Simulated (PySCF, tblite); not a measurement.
**C₄H₅GeN₂ radical: geometry, infrared bands and EPR parameters**

What infrared bands and EPR parameters should C₄H₅GeN₂ radical (`C=[C][Ge@H]([C]#N)[N]=C`) show?

Programs: tblite 0.8.0 and PySCF 2.14.0, with density-fitted response routines of our own. Each step states its level of theory. These are calculated values for one molecule in the gas phase, unless marked as measured. Atoms are numbered from 0 throughout.

### 1 The molecule as given

12 atoms, charge 0, multiplicity 2; geometry from: force field or distance geometry start.

Bonds of the start (Å): C0–C1 1.35, C1–Ge2 1.94, Ge2–C3 1.88, C3–N4 1.15, Ge2–N5 1.85, N5–C6 1.28, C0–H7 1.08, C0–H8 1.09, Ge2–H9 1.55, C6–H10 1.08, C6–H11 1.09.

### 2 Optimising the geometry with GFN2-xTB

The job: settings as JSON, then the geometry in Å.

```
{"job": {"kind": "relax", "xc": "GFN2-xTB", "basis": "xTB"}, "charge": 0, "multiplicity": 2}
C      1.641200    -0.113500    -1.344400
C      0.492300     0.591800    -1.341000
Ge    -0.270900     0.785500     0.429600
C      1.048800     1.305600     1.659800
N      1.842000     1.602400     2.443600
N     -1.022000    -0.845200     0.870200
C     -1.909900    -1.310400     0.078900
H      2.057100    -0.507300    -0.429000
H      2.140200    -0.273000    -2.296700
H     -1.411500     1.834600     0.398500
H     -2.244800    -0.802900    -0.816500
H     -2.361200    -2.268400     0.320900
```

The run is started by

```console
$ OMP_NUM_THREADS=1 python probes_run.py task.json out
```

One launch serves the whole session: the jobs run in the order shown.

**Question.** This job is followed by: GFN2-xTB harmonic vibrations, gas phase; UKS B3LYP, def2-TZVP-core on Ge, pcH-1 on C H N, non-relativistic, mean-field spin-orbit, GIAO. Predict these results of the whole session: strongest single infrared mode (GFN2-xTB); zero-point energy (GFN2-xTB); g(iso) (B3LYP); ⟨S²⟩; largest a(iso); surface potential, least and greatest.

The runs gave:

```
                                 quantity                  value
strongest single infrared mode (GFN2-xTB)  1996 cm⁻¹, 310 km/mol
             zero-point energy (GFN2-xTB)          44.7 kcal/mol
                           g(iso) (B3LYP)                2.00144
                                     ⟨S²⟩     0.760 (exact 0.75)
                           largest a(iso)   13C on C1, 224.3 MHz
    surface potential, least and greatest     -1.86 V and 1.54 V
```

What this shows: Relaxing lowered the energy by 0.615 eV in 161 steps; the close pair that moved most is Ge2–H9, from 1.550 to 1.499 Å. All 30 modes are real, so the xTB geometry is a minimum. The strongest single mode, at 1996 cm⁻¹, moves mainly H9. GFN2-xTB is a fitted tight-binding method: band positions and strengths are rough. Its intensities can rank the bands wrongly. C1 carries the largest spin population, 0.92 e. The isotropic g lies 0.9 ppt below the free-electron value. The hyperfine terms hold no scalar relativity, which the heavier nuclei need.

Wall time of the runs with 12 atoms in the input: PySCF, 2.6 min. They ran on one thread of Arm Neoverse V2. Each time covers all that its run computed. The hosts were shared with other jobs, which can slow a run.
